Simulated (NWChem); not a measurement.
# 2,6-lutidine (C₇H₉N); SMILES Cc1cccc(C)n1

```xyz
17

C      2.4173     0.0000    -1.0882
C      1.1556     0.0000    -0.2738
C      1.1984     0.0000     1.1261
C      0.0000     0.0000     1.8315
C     -1.1984     0.0000     1.1261
C     -1.1556     0.0000    -0.2738
C     -2.4173     0.0000    -1.0882
N      0.0000     0.0000    -0.9427
H      3.0335    -0.8866    -0.8697
H      3.0335     0.8866    -0.8697
H      2.1624     0.0000    -2.1552
H      2.1582     0.0000     1.6482
H      0.0000     0.0000     2.9249
H     -2.1582     0.0000     1.6482
H     -2.1624     0.0000    -2.1552
H     -3.0335    -0.8866    -0.8697
H     -3.0335     0.8866    -0.8697
```
Atoms are numbered in this order, from 1.

Computed with NWChem. Pople sets run with spherical d functions. Coordinates come from a PBE0/def2-SVP optimisation. No frequency run checked for a minimum. GIAO values for the isolated, static molecule; σ is the absolute isotropic shielding, δ = σ(reference) − σ with the isolated reference molecule computed at the same levels (13C: tetramethylsilane, 1H: tetramethylsilane, 15N: ammonia).

| level | δ C2 (ppm) | δ C3 (ppm) | δ C4 (ppm) | δ N8 (ppm) | δ H9 (rotor mean) (ppm) | δ H12 (ppm) | δ H13 (ppm) |
|---|---|---|---|---|---|---|---|
| LDA (Slater exchange, VWN5)/pcSseg-1 | 165.4 | 127.6 | 143.0 | 370.5 | 2.57 | 6.99 | 7.49 |
| B3LYP/6-31G* | … | … | … | … | … | 6.74 | 7.22 |
| KT2/pcSseg-1 | 150.5 | 114.9 | 129.0 | 330.9 | 2.50 | 6.71 | 7.23 |

Question: Some entries are withheld; supply them.

Answer: 
- B3LYP/6-31G*, δ C2 (ppm): 149.2
- B3LYP/6-31G*, δ C3 (ppm): 113.2
- B3LYP/6-31G*, δ C4 (ppm): 127.2
- B3LYP/6-31G*, δ N8 (ppm): 311.4
- B3LYP/6-31G*, δ H9 (rotor mean) (ppm): 2.39
